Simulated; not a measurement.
# MoF4: a trial structure relaxed, part 2 of 3

Where does MoF4 go from the start given, SiF4 type (I-43m, No. 217)?

DFT PBE, scalar-relativistic, plane waves, PAW. Earlier steps stand in the parts before.

### Step 3. A loose first relaxation

File input.yaml:

```yaml
crystal:
  lattice:
    - [-2.7654108359, 2.7654108359, 2.7654108359]
    - [2.7654108359, -2.7654108359, 2.7654108359]
    - [2.7654108359, 2.7654108359, -2.7654108359]
  atoms:
    - { symbol: Mo, position: [0.0, 0.0, 0.0], spin: 0.78 }
    - { symbol: F, position: [0.344, 0.344, 0.344] }
    - { symbol: F, position: [0.656, 0.0, 0.0] }
    - { symbol: F, position: [0.0, 0.0, 0.656] }
    - { symbol: F, position: [0.0, 0.656, 0.0] }
basis:
  ecutwfc: 420
kpoints:
  mp_grid: { grid: [4, 4, 4] }
hamiltonian:
  xc: pbe
scf:
  occupations: { method: gaussian, width: 0.1 }
  lower_state_search: "off"
output:
  forces: true
  stress: true
  eigenvalues: true
  populations: true
magnetization:
  spin_polarized: true
relax:
  adjacent_minimum: "off"
  f_tol: 0.04
  max_steps: 70
  cell: { stress_tol: 0.4 }
```

Command:

```bash
> dft run input.yaml --threads 1 --pin off --max-ram 2560MiB --backend cpu --events-out ev --progress --plain --runs-dir out
```

What it wrote:

```text
Warning: RAYON_NUM_THREADS=1 ignored (pool sized by the plan → 1); use --threads N
Engine: dft, aarch64-unknown-linux-gnu
Pseudopotentials: kind: paw
Pseudopotential: Mo, paw, valence charge 14, recommended cutoff 420 eV (normal), Mo.paw
Pseudopotential: F, paw, valence charge 7, recommended cutoff 420 eV (normal), F.paw
Functional definition: PBE
  parameter kappa = 0.804
  parameter beta = 0.06672455060314922
  exchange = pbe_x(kappa = kappa, mu = beta*pi^2/3)
  correlation = pbe_c(beta = beta)
Crystal: 5 atoms, lattice volume = 84.594 Å³
Basis set: ecut = 420 eV, 1601 PW (Γ), exchange–correlation on 72×72×72 points (8 copies of the dense FFT grid, shifted against one another)
Bands: 27, of which v1, the nominal top of the filled ones, is band 21 counted from 1 (20 counted from 0)
Symmetry: 24 space group operations
Space group: I-43m (ITA 217), of the structure as read, at distance tolerance 4.4e-5 Å
Magnetic group: BNS 217.78 (UNI 1580), of the structure as read, at distance tolerance 4.4e-5 Å
k-points: 8 of 64 (time reversal used)
Non-local potential: Mo, projectors of the file, l = 0: 3, l = 1: 2, l = 2: 2, l = 3: 1
Non-local potential: F, projectors of the file, l = 0: 2, l = 1: 2, l = 2: 1
PAW form: soft (Blöchl's): semilocal exchange-correlation on the pseudo side does not see the compensation charge
PAW one-centre angular grid: Mo, 590 points (default); XC on 64 Gauss nodes
PAW one-centre angular grid: F, 110 points (default); XC on 64 Gauss nodes
Initial density: superposition of atomic densities (chi_scale 0.1, normalization cell, long waves kept (reshape's long-wave potential 0.01 eV rms))
Starting moments: Σ|m| = 0.78 μB on 1 of 5 sites
Initial wavefunctions: pseudopotential atomic-orbital guess
Functional: x = pbe(κ = 0.804, μ = 0.2195149727645171), c = pbe(β = 0.06672455060314922)
SCF iter   1: F=—  HF=-8184.817847 eV  |F-HF|=—  |Δ(HF+E_count)|=         —  Δρ=5.12e-2 (↑5.12e-2 ↓2.55e-2)  dr2=2.15e0  dr2_m=6.14e-1  M=1.987 μB ∫|m|=1.991 μB  β_m=1.00  ethr=3.10e-3  ⟨swp⟩=5.7  Hψ=1870  notcnv=0
preconditioner: auto → Resta (q_TF=auto, 2.428 Å⁻¹)  ε∞=4.2  [insulator: Δε(μ)=0.352 eV  Ē_g=11.452 eV  σ=0.100 eV  W_gap=0.99  n_scr=18 (ndim 8)  ℏωp=20.6 eV  f_vac=0.255  D(μ)=0.54/eV (n_scr^D=0)  ε∞_Penn≈4.2]
spin=Collinear: Resta preconditioning applied to the charge; magnetization (m = ρ↑ − ρ↓) channel mixes plain (no charge-response kernel on spin).
SCF iter   2: F=—  HF=-8184.896762 eV  |F-HF|=—  |Δ(HF+E_count)|=   7.89e-2  Δρ=2.19e-2 (↑2.19e-2 ↓1.81e-2)  dr2=9.74e-1  dr2_m=1.54e-2  M=2.000 μB ∫|m|=2.022 μB  β_m=1.00  ethr=3.10e-3  ⟨swp⟩=2.9  Hψ=945  notcnv=0  defer=16
SCF iter   3: F=—  HF=-8184.756481 eV  |F-HF|=—  |Δ(HF+E_count)|=   1.40e-1  Δρ=7.82e-3 (↑7.82e-3 ↓7.09e-3)  dr2=7.00e-2  dr2_m=7.17e-4  M=2.000 μB ∫|m|=2.025 μB  β_m=0.30  ethr=2.32e-3  ⟨swp⟩=2.3  Hψ=744  notcnv=0  defer=17
SCF iter   4: F=—  HF=-8184.798080 eV  |F-HF|=—  |Δ(HF+E_count)|=   4.16e-2  Δρ=3.09e-3 (↑2.94e-3 ↓3.09e-3)  dr2=2.49e-2  dr2_m=5.60e-4  M=2.000 μB ∫|m|=2.025 μB  β_m=1.00  ethr=1.67e-4  ⟨swp⟩=2.1  Hψ=739  notcnv=0  defer=18
SCF iter   5: F=—  HF=-8184.807491 eV  |F-HF|=—  |Δ(HF+E_count)|=   9.41e-3  Δρ=1.64e-3 (↑1.64e-3 ↓1.54e-3)  dr2=8.29e-3  dr2_m=1.16e-5  M=2.000 μB ∫|m|=2.027 μB  β_m=0.30  ethr=5.92e-5  ⟨swp⟩=1.8  Hψ=597  notcnv=0  defer=17
SCF iter   6: F=—  HF=-8184.815911 eV  |F-HF|=—  |Δ(HF+E_count)|=   8.42e-3  Δρ=5.48e-4 (↑5.46e-4 ↓5.48e-4)  dr2=5.15e-4  dr2_m=3.09e-5  M=2.000 μB ∫|m|=2.027 μB  β_m=1.00  ethr=1.97e-5  ⟨swp⟩=2.0  Hψ=670  notcnv=0  defer=17
SCF iter   7: F=—  HF=-8184.819103 eV  |F-HF|=—  |Δ(HF+E_count)|=   3.19e-3  Δρ=3.36e-4 (↑3.36e-4 ↓2.94e-4)  dr2=1.47e-4  dr2_m=2.73e-6  M=2.000 μB ∫|m|=2.027 μB  β_m=1.00  ethr=1.23e-6  ⟨swp⟩=2.9  Hψ=762  notcnv=0  defer=17
SCF iter   8: F=—  HF=-8184.820807 eV  |F-HF|=—  |Δ(HF+E_count)|=   1.70e-3  Δρ=8.72e-5 (↑8.72e-5 ↓8.44e-5)  dr2=1.16e-5  dr2_m=1.25e-6  M=2.000 μB ∫|m|=2.028 μB  β_m=0.30  ethr=3.51e-7  ⟨swp⟩=2.2  Hψ=667  notcnv=0  defer=17
Mixer restart at iter 8: flushing history
spin-set hold released at iteration 8 (site moments contracting): the magnetisation degrees of freedom join the quasi-Newton model from the next iteration; the mixer history was flushed
SCF iter   9: F=—  HF=-8184.821584 eV  |F-HF|=—  |Δ(HF+E_count)|=   7.77e-4  Δρ=7.61e-5 (↑7.61e-5 ↓7.49e-5)  dr2=7.00e-6  dr2_m=2.11e-6  M=2.000 μB ∫|m|=2.028 μB  β_m=0.65  ethr=2.77e-8  ⟨swp⟩=2.0  Hψ=763  notcnv=0  defer=18
SCF iter  10: F=—  HF=-8184.822360 eV  |F-HF|=—  |Δ(HF+E_count)|=   7.76e-4  Δρ=4.57e-5 (↑4.57e-5 ↓3.43e-5)  dr2=5.67e-7  dr2_m=1.17e-6  M=2.000 μB ∫|m|=2.028 μB  β_m=0.82  ethr=1.67e-8  ⟨swp⟩=2.0  Hψ=750  notcnv=0  defer=18
SCF iter  11: F=—  HF=-8184.822361 eV  |F-HF|=—  |Δ(HF+E_count)|=   1.27e-6  Δρ=1.96e-5 (↑4.63e-6 ↓1.96e-5)  dr2=2.77e-7  dr2_m=7.98e-8  M=2.000 μB ∫|m|=2.028 μB  β_m=0.91  ethr=1.35e-9  ⟨swp⟩=2.2  Hψ=642  notcnv=0  defer=18
SCF iter  12: F=—  HF=-8184.822361 eV  |F-HF|=—  |Δ(HF+E_count)|=   1.14e-7  Δρ=1.20e-5 (↑1.20e-5 ↓1.02e-5)  dr2=2.62e-7  dr2_m=8.64e-10  M=2.000 μB ∫|m|=2.028 μB  β_m=0.72  ethr=6.60e-10  ⟨swp⟩=2.0  Hψ=686  notcnv=0  defer=18
SCF iter  13: F=-8184.822361 eV  HF=-8184.822361 eV  |F-HF|=1.86e-9  |Δ(HF+E_count)|=   6.54e-8  Δρ=1.27e-6 (↑1.27e-6 ↓1.02e-6)  dr2=5.35e-9  dr2_m=3.23e-10  M=2.000 μB ∫|m|=2.028 μB  ethr=2.38e-10  ⟨swp⟩=7.4  Hψ=1811  notcnv=0
SCF 1 converged in 13 iterations: F = -8184.822361 eV  dr2 = 5.35e-9
relax step   1: F+E_penalty+E_count = -8184.82236123 eV  Δ(F+E_penalty+E_count) = +0.000e0 eV  max|allowed force component| = 7.236e0 eV/Å  Δτ_max = 0.0000 Å  P = +52.186 GPa  Ω = 84.594 Å³  (13 SCF iters, dr2 threshold 1.00e-7 eV, accepted)
Crystal: 5 atoms, lattice volume = 86.602 Å³
Basis set: ecut = 420 eV, 1721 PW (Γ), exchange–correlation on 72×72×72 points (8 copies of the dense FFT grid, shifted against one another)
Initial density: handed on by an earlier stage of this run
Starting moments: Σ|m| = 0.78 μB on 1 of 5 sites; this step starts from the density that it was given
Initial wavefunctions: those handed on with the density
iter 1 solved again at ethr=2.24e-3 eV; its pass at ethr=3.10e-3 eV (dr2=9.41e-1 eV) is discarded
SCF iter   1: F=—  HF=-8189.505585 eV  |F-HF|=—  |Δ(HF+E_count)|=         —  Δρ=1.90e-2 (↑1.90e-2 ↓1.32e-2)  dr2=9.41e-1  dr2_m=4.09e-2  M=2.000 μB ∫|m|=2.032 μB  β_m=0.30  ethr=2.24e-3  ⟨swp⟩=1.0  Hψ=2279  notcnv=0
preconditioner: auto → Resta (q_TF=auto, 2.418 Å⁻¹)  ε∞=3.6  [insulator: Δε(μ)=1.475 eV  Ē_g=14.317 eV  σ=0.100 eV  W_gap=1.00  n_scr=18 (ndim 8)  ℏωp=23.3 eV  f_vac=0.301  D(μ)=0.00/eV (n_scr^D=0)  ε∞_Penn≈3.6]
spin=Collinear: Resta preconditioning applied to the charge; magnetization (m = ρ↑ − ρ↓) channel mixes plain (no charge-response kernel on spin).
SCF iter   2: F=—  HF=-8189.327146 eV  |F-HF|=—  |Δ(HF+E_count)|=   1.78e-1  Δρ=1.31e-2 (↑1.31e-2 ↓8.39e-3)  dr2=3.26e-1  dr2_m=2.10e-2  M=2.000 μB ∫|m|=2.035 μB  β_m=0.51  ethr=2.24e-3  ⟨swp⟩=2.0  Hψ=524  notcnv=0
SCF iter   3: F=—  HF=-8189.235961 eV  |F-HF|=—  |Δ(HF+E_count)|=   9.12e-2  Δρ=2.99e-3 (↑2.99e-3 ↓2.40e-3)  dr2=1.24e-2  dr2_m=1.72e-3  M=2.000 μB ∫|m|=2.042 μB  β_m=0.52  ethr=7.76e-4  ⟨swp⟩=2.6  Hψ=844  notcnv=0  defer=8
SCF iter   4: F=—  HF=-8189.234124 eV  |F-HF|=—  |Δ(HF+E_count)|=   1.84e-3  Δρ=1.27e-3 (↑1.27e-3 ↓8.30e-4)  dr2=1.89e-3  dr2_m=2.77e-4  M=2.000 μB ∫|m|=2.044 μB  β_m=0.67  ethr=2.94e-5  ⟨swp⟩=2.3  Hψ=656  notcnv=0  defer=8
SCF iter   5: F=—  HF=-8189.233769 eV  |F-HF|=—  |Δ(HF+E_count)|=   3.56e-4  Δρ=2.75e-4 (↑2.08e-4 ↓2.75e-4)  dr2=2.06e-4  dr2_m=2.47e-6  M=2.000 μB ∫|m|=2.045 μB  β_m=0.84  ethr=4.50e-6  ⟨swp⟩=2.7  Hψ=802  notcnv=0  defer=8
SCF iter   6: F=—  HF=-8189.233719 eV  |F-HF|=—  |Δ(HF+E_count)|=   4.95e-5  Δρ=7.89e-5 (↑7.26e-5 ↓7.89e-5)  dr2=2.03e-5  dr2_m=3.69e-7  M=2.000 μB ∫|m|=2.045 μB  β_m=0.92  ethr=4.91e-7  ⟨swp⟩=2.0  Hψ=647  notcnv=0  defer=8
SCF iter   7: F=-8189.233719 eV  HF=-8189.233719 eV  |F-HF|=2.94e-7  |Δ(HF+E_count)|=   6.84e-8  Δρ=9.92e-6 (↑9.78e-6 ↓9.92e-6)  dr2=2.85e-7  dr2_m=9.27e-9  M=2.000 μB ∫|m|=2.045 μB  ethr=1.19e-9  ⟨swp⟩=6.4  Hψ=1836  notcnv=0
SCF 2 converged in 7 iterations: F = -8189.233719 eV  dr2 = 2.85e-7
relax step   2: F+E_penalty+E_count = -8189.23371926 eV  Δ(F+E_penalty+E_count) = -4.411e0 eV  max|allowed force component| = 1.181e0 eV/Å  Δτ_max = 0.1539 Å  P = +8.673 GPa  Ω = 86.602 Å³  energy of the carried Pulay correction = -6.505e-3 eV  (7 SCF iters, dr2 threshold 5.00e-7 eV, accepted)
Crystal: 5 atoms, lattice volume = 88.223 Å³
iter 1 solved again at ethr=6.31e-5 eV; its pass at ethr=3.10e-3 eV (dr2=2.65e-2 eV) is discarded
SCF iter   1: F=—  HF=-8189.421460 eV  |F-HF|=—  |Δ(HF+E_count)|=         —  Δρ=3.54e-3 (↑3.54e-3 ↓2.40e-3)  dr2=2.68e-2  dr2_m=1.14e-3  M=2.000 μB ∫|m|=2.049 μB  β_m=0.30  ethr=6.31e-5  ⟨swp⟩=1.0  Hψ=2068  notcnv=0
preconditioner: auto → Resta (q_TF=auto, 2.411 Å⁻¹)  ε∞=3.8  [insulator: Δε(μ)=1.459 eV  Ē_g=13.668 eV  σ=0.100 eV  W_gap=1.00  n_scr=18 (ndim 8)  ℏωp=23.1 eV  f_vac=0.289  D(μ)=0.00/eV (n_scr^D=0)  ε∞_Penn≈3.8]
spin=Collinear: Resta preconditioning applied to the charge; magnetization (m = ρ↑ − ρ↓) channel mixes plain (no charge-response kernel on spin).
SCF iter   2: F=—  HF=-8189.416547 eV  |F-HF|=—  |Δ(HF+E_count)|=   4.91e-3  Δρ=2.43e-3 (↑2.43e-3 ↓1.53e-3)  dr2=9.69e-3  dr2_m=5.61e-4  M=2.000 μB ∫|m|=2.050 μB  β_m=0.52  ethr=6.31e-5  ⟨swp⟩=1.0  Hψ=432  notcnv=0
SCF iter   3: F=—  HF=-8189.414086 eV  |F-HF|=—  |Δ(HF+E_count)|=   2.46e-3  Δρ=5.26e-4 (↑5.13e-4 ↓5.26e-4)  dr2=5.29e-4  dr2_m=4.21e-5  M=2.000 μB ∫|m|=2.050 μB  β_m=0.52  ethr=2.31e-5  ⟨swp⟩=2.1  Hψ=654  notcnv=0
SCF iter   4: F=—  HF=-8189.414034 eV  |F-HF|=—  |Δ(HF+E_count)|=   5.17e-5  Δρ=2.51e-4 (↑2.51e-4 ↓1.65e-4)  dr2=9.74e-5  dr2_m=7.62e-6  M=2.000 μB ∫|m|=2.050 μB  β_m=0.67  ethr=1.26e-6  ⟨swp⟩=2.2  Hψ=640  notcnv=0
SCF iter   5: F=—  HF=-8189.414027 eV  |F-HF|=—  |Δ(HF+E_count)|=   7.09e-6  Δρ=4.34e-5 (↑3.79e-5 ↓4.34e-5)  dr2=8.03e-6  dr2_m=5.59e-8  M=2.000 μB ∫|m|=2.050 μB  β_m=0.84  ethr=2.32e-7  ⟨swp⟩=2.3  Hψ=760  notcnv=0
iter 6 did not close the SCF: its close was put off until two iterations running show no level that it waits for move by more than its bar (scf_convergence_deferred on its scf_iter line)
SCF iter   6: F=-8189.414027 eV  HF=-8189.414027 eV  |F-HF|=9.53e-8  |Δ(HF+E_count)|=   1.77e-7  Δρ=1.06e-5 (↑1.06e-5 ↓9.62e-6)  dr2=4.06e-7  dr2_m=6.34e-9  M=2.000 μB ∫|m|=2.050 μB  β_m=0.92  ethr=1.19e-9  ⟨swp⟩=3.6  Hψ=1739  notcnv=0
SCF iter   7: F=-8189.414027 eV  HF=-8189.414027 eV  |F-HF|=1.41e-8  |Δ(HF+E_count)|=   1.68e-7  Δρ=1.65e-6 (↑1.53e-6 ↓1.65e-6)  dr2=9.08e-9  dr2_m=9.95e-11  M=2.000 μB ∫|m|=2.050 μB  ethr=9.66e-10  ⟨swp⟩=2.2  Hψ=1348  notcnv=0
SCF 3 converged in 7 iterations: F = -8189.414027 eV  dr2 = 9.08e-9
relax step   3: F+E_penalty+E_count = -8189.41402727 eV  Δ(F+E_penalty+E_count) = -1.803e-1 eV  max|allowed force component| = 4.637e-1 eV/Å  Δτ_max = 0.0226 Å  P = +2.716 GPa  Ω = 88.223 Å³  energy of the carried Pulay correction = -1.165e-2 eV  (7 SCF iters, dr2 threshold 5.00e-7 eV, accepted)
[... 11 lines left out ...]
relax step   4: F+E_penalty+E_count = -8189.45343266 eV  Δ(F+E_penalty+E_count) = -3.941e-2 eV  max|allowed force component| = 2.686e-2 eV/Å  Δτ_max = 0.0230 Å  P = -0.834 GPa  Ω = 88.428 Å³  energy of the carried Pulay correction = -1.229e-2 eV  (6 SCF iters, dr2 threshold 5.00e-7 eV, accepted)
[... 11 lines left out ...]
relax step   5: F+E_penalty+E_count = -8189.49007350 eV  Δ(F+E_penalty+E_count) = -3.664e-2 eV  max|allowed force component| = 2.941e-2 eV/Å  Δτ_max = 0.0361 Å  P = -0.130 GPa  Ω = 83.652 Å³  energy of the carried Pulay correction = +3.103e-3 eV  (6 SCF iters, dr2 threshold 5.00e-7 eV, accepted)
Basis set: ecut = 420 eV, 1601 PW (Γ), exchange–correlation on 64×64×64 points (8 copies of the dense FFT grid, shifted against one another)
Initial wavefunctions: pseudopotential atomic-orbital guess (no wavefunctions were taken with the density)
iter 1 solved again at ethr=1.92e-7 eV; its pass at ethr=3.10e-3 eV (dr2=8.08e-5 eV) is discarded
SCF iter   1: F=—  HF=-8189.486976 eV  |F-HF|=—  |Δ(HF+E_count)|=         —  Δρ=5.69e-5 (↑5.69e-5 ↓5.50e-5)  dr2=1.59e-6  dr2_m=1.21e-8  M=2.000 μB ∫|m|=2.052 μB  β_m=0.30  ethr=1.92e-7  ⟨swp⟩=3.1  Hψ=3037  notcnv=0
preconditioner: auto → Resta (q_TF=auto, 2.432 Å⁻¹)  ε∞=4.1  [insulator: Δε(μ)=1.308 eV  Ē_g=13.468 eV  σ=0.100 eV  W_gap=1.00  n_scr=18 (ndim 8)  ℏωp=23.7 eV  f_vac=0.261  D(μ)=0.00/eV (n_scr^D=0)  ε∞_Penn≈4.1]
spin=Collinear: Resta preconditioning applied to the charge; magnetization (m = ρ↑ − ρ↓) channel mixes plain (no charge-response kernel on spin).
SCF iter   2: F=—  HF=-8189.486978 eV  |F-HF|=—  |Δ(HF+E_count)|=   1.22e-6  Δρ=3.52e-5 (↑3.52e-5 ↓3.39e-5)  dr2=5.46e-7  dr2_m=6.04e-9  M=2.000 μB ∫|m|=2.052 μB  β_m=0.46  ethr=3.78e-9  ⟨swp⟩=2.3  Hψ=679  notcnv=0
SCF iter   3: F=—  HF=-8189.486978 eV  |F-HF|=—  |Δ(HF+E_count)|=   4.78e-7  Δρ=1.38e-5 (↑1.38e-5 ↓1.32e-5)  dr2=8.60e-8  dr2_m=1.12e-9  M=2.000 μB ∫|m|=2.052 μB  β_m=0.53  ethr=1.30e-9  ⟨swp⟩=2.0  Hψ=704  notcnv=0
SCF iter   4: F=—  HF=-8189.486978 eV  |F-HF|=—  |Δ(HF+E_count)|=   1.05e-7  Δρ=1.73e-6 (↑1.73e-6 ↓1.64e-6)  dr2=5.63e-9  dr2_m=5.23e-11  M=2.000 μB ∫|m|=2.052 μB  β_m=0.68  ethr=2.05e-10  ⟨swp⟩=2.0  Hψ=624  notcnv=0
SCF iter   5: F=-8189.486978 eV  HF=-8189.486978 eV  |F-HF|=4.72e-10  |Δ(HF+E_count)|=   3.92e-9  Δρ=2.81e-7 (↑2.81e-7 ↓2.62e-7)  dr2=2.21e-10  dr2_m=2.71e-12  M=2.000 μB ∫|m|=2.052 μB  ethr=7.62e-12  ⟨swp⟩=4.2  Hψ=1374  notcnv=0
SCF 6 converged in 5 iterations: F = -8189.486978 eV  dr2 = 2.21e-10
relax step   6: F+E_penalty+E_count = -8189.48697822 eV  Δ(F+E_penalty+E_count) = +3.095e-3 eV  max|allowed force component| = 2.921e-2 eV/Å  Δτ_max = 0.0000 Å  P = -0.168 GPa  Ω = 83.652 Å³  stress off target by 1.68e-1 GPa  SCF on the basis re-selected at this cell (its energy is not comparable with the rows above)  (5 SCF iters)
basis re-selected at this cell: Δ(F+E_penalty+E_count) = +3.095e-3 eV, ΔP = -0.038 GPa vs the last step (what re-selecting the basis moved, of the pressure what is left beyond the Pulay correction that the steps carried, after the strain that the cell walked since its last selection, with what the two solves' SCF thresholds leave and, on support functions, any second-order correction that the steps lacked; it is no measure of the basis error at this ecutwfc). The dense FFT grid was sized anew with the basis: this SCF ran on 32×32×32 points, the steps before it on 36×36×36, so part of this shift can come from that change (see relax.cell in the input reference). This SCF's stress stands 1.68e-1 GPa from its target on what of the cell is left free (relax.cell.stress_tol is 4.00e-1 GPa) and its largest allowed force component is 2.92e-2 eV/Å (relax.f_tol is 4.00e-2 eV/Å): within both
SCF converged after 5 iterations
Magnetization: 2.0000 μB (22.0000 up, 20.0000 down)
Absolute magnetization: 2.0581 μB (∫|ρ↑−ρ↓|, with the PAW one-centre terms)
Spin contamination: 0.0041 ħ² per cell (⟨S²⟩ above its minimum at these occupations)
Per-site moments (μB) at R_I (Å): [(0.9637975958056358, 0.7740290234817793), (0.0691890264934146, 0.7740290234817797), (0.06918902649341455, 0.7740290234817793), (0.06918902649341446, 0.7740290234817793), (0.0691890264934144, 0.7740290234817793)]
Free energy (F): -8189.486978 eV
Harris-Foulkes:  -8189.486978 eV  (|F-HF|=4.72e-10)
Internal energy: -8189.486978 eV  (E = F + TS)
E sigma→0 (E₀):  -8189.486978 eV
Fermi energy:    4.525709 eV
--- Per-component energies (eV) ---
  E_band       = -511.622849
  E_kinetic    = 1257.488580
  E_local      = -4463.035849  (includes V_loc(G=0)·N_el)
  E_nonlocal   = 437.685151
  E_hartree    = 1647.106011
  E_xc         = -497.590892
  E_vxc        = -630.968336  (∫ρ·V_xc dr)
  E_paw        = -4002.670821  (= ΣΔE_a)
  E_vpaw       = -407.012201  (= ΣTr[D̂ρ^β])
  E_aug_tail   = 0.008218  (compensation charges beyond the density's cutoff)
  E_ewald      = -2568.477376
  E_smearing   = -0.000000  (= −TS)
  E_closure    = 0.000000  (closes the sum)
  Σ components = -8189.486978   (vs F -8189.486978, Δ=0.00e0)
--- Forces (eV/Å), atoms counted from 1 ---
  atom   1  Mo    -0.00000000    -0.00000000    -0.00000000
  atom   2  F      0.02921283     0.02921283     0.02921283
  atom   3  F      0.02921283    -0.02921283    -0.02921283
  atom   4  F     -0.02921283    -0.02921283     0.02921283
  atom   5  F     -0.02921283     0.02921283    -0.02921283
  max |Σ_I F_I| component: 5.55e-17 eV/Å
--- Stress (GPa, compression-positive) ---
       -0.167904      -0.000000       0.000000
       -0.000000      -0.167904       0.000000
        0.000000      -0.000000      -0.167904
  P = ⅓ Tr σ = -0.1679 GPa (-1.679 kbar)
--- Band table (eV; the first three rows and the last of 16) ---
  k-point 0 ↑: bands = ["-59.3568", "-33.6112", "-33.6112", "-33.6112", "-20.4669", "-19.9382", "-19.9382", "-19.9382", "-2.6296", "-2.6296", "-2.6296", "-1.8890", "-1.8022", "-1.8022", "-1.5122", "-1.5122", "-1.5122", "-1.4565", "-1.4565", "-1.4565", "3.7400", "3.7400", "5.1816", "5.1816", "5.1816", "7.2328", "15.0678"]
  k-point 1 ↑: bands = ["-59.3567", "-33.6162", "-33.6136", "-33.6111", "-20.3770", "-19.9614", "-19.9413", "-19.9374", "-3.1334", "-3.0433", "-2.6332", "-2.2615", "-2.1917", "-2.1209", "-1.6439", "-1.3260", "-1.3152", "-1.1280", "-1.1161", "-0.9034", "3.7711", "3.7754", "5.2038", "5.4602", "5.8321", "8.1853", "13.3004"]
  k-point 2 ↑: bands = ["-59.3567", "-33.6213", "-33.6160", "-33.6110", "-20.2617", "-20.0095", "-19.9445", "-19.9365", "-3.5705", "-3.3969", "-2.6360", "-2.4592", "-2.2938", "-2.2398", "-1.6983", "-1.1915", "-1.1517", "-1.1074", "-0.9512", "-0.6225", "3.8107", "3.8153", "5.2223", "5.6962", "6.5851", "10.2040", "10.8113"]
  k-point 7 ↓: bands = ["-58.2039", "-32.3926", "-32.3926", "-32.3926", "-19.8776", "-19.8485", "-19.8485", "-19.8485", "-3.3686", "-3.3686", "-3.3686", "-3.0459", "-2.6216", "-2.6216", "-0.7070", "-0.7070", "-0.7070", "-0.3286", "-0.3286", "-0.3286", "5.7082", "5.7082", "7.2465", "7.2465", "7.2465", "12.3640", "13.2598"]
--- Relaxed structure (5 steps of the walk, 5 accepted, 1 SCFs on fresh bases) ---
  F+E_penalty+E_count = -8189.48697822 eV   max|allowed force component| = 2.921e-2 eV/Å   (the final SCF, on the basis selected at the relaxed cell)
  cell:  # Å, volume = 83.6524 Å³
    - [-2.7551128507868423, 2.7551128507868423, 2.7551128507868423]
    - [2.7551128507868423, -2.7551128507868423, 2.7551128507868423]
    - [2.7551128507868423, 2.7551128507868423, -2.7551128507868423]
  atoms:
    - { symbol: Mo, position: [1.7564210242035455e-18, 4.140135271336928e-18, 1.1291278012737074e-18] }
    - { symbol: F, position: [0.393217893990153, 0.393217893990153, 0.393217893990153] }
    - { symbol: F, position: [0.6067821060098472, 0.0, 0.0] }
    - { symbol: F, position: [0.0, 0.0, 0.6067821060098472] }
    - { symbol: F, position: [0.0, 0.6067821060098472, 0.0] }
--- Löwdin populations: 5 sites ---
  site symbol       q [e]    m [muB]
     0     Mo     12.1961     1.6175
     1      F      7.4009     0.0797
     2      F      7.4009     0.0797
     3      F      7.4009     0.0797
     4      F      7.4009     0.0797
  spilling = 0.004773 (of n_electrons = 42.000000)
```

Wall time 21 s (1 thread of Arm Neoverse V2, shared host); peak memory 0.34 GiB.

Step by step:

| step | E - E(step 1) (eV/cell) | largest force component (eV/Å) | pressure (GPa) | volume (Å³) |
| --- | --- | --- | --- | --- |
| 1 | 0.0000 | 7.2365 | 52.19 | 84.59 |
| 2 | -4.4114 | 1.1805 | 8.67 | 86.60 |
| 3 | -4.5917 | 0.4637 | 2.72 | 88.22 |
| 4 | -4.6311 | 0.0269 | -0.83 | 88.43 |
| 5 | -4.6677 | 0.0294 | -0.13 | 83.65 |
| 6 | -4.6646 | 0.0292 | -0.17 | 83.65 |

Step 1 is the start. Step 6 repeats the geometry before it on a plane-wave basis chosen anew for that cell, so its energy need not be comparable with the rows above.

Lengths and angles in the start's conventional setting:

|  | before | after | change |
| --- | --- | --- | --- |
| a (Å) | 5.531 | 5.510 | -0.4 % |
| b (Å) | 5.531 | 5.510 | -0.4 % |
| c (Å) | 5.531 | 5.510 | -0.4 % |
| volume (Å³/atom) | 16.92 | 16.73 | -1.1 % |
| shortest distance (Å) | 1.648 | 1.876 | +13.9 % |
| space group (0.01 Å) | I-43m | I-43m | same |

Forces and stress were held to the start's 24 operations: a distortion of lower symmetry was not tested.

By site:

```tsv
atom	moment in the atom's sphere (μB)	Löwdin electrons
Mo1	0.96	12.20
F2	0.07	7.40
F3	0.07	7.40
F4	0.07	7.40
F5	0.07	7.40
```

The Löwdin counts miss 0.20 of the 42 electrons, which the atomic orbitals do not span, so they are no charges.

(Part 2 of 3 ends here.)
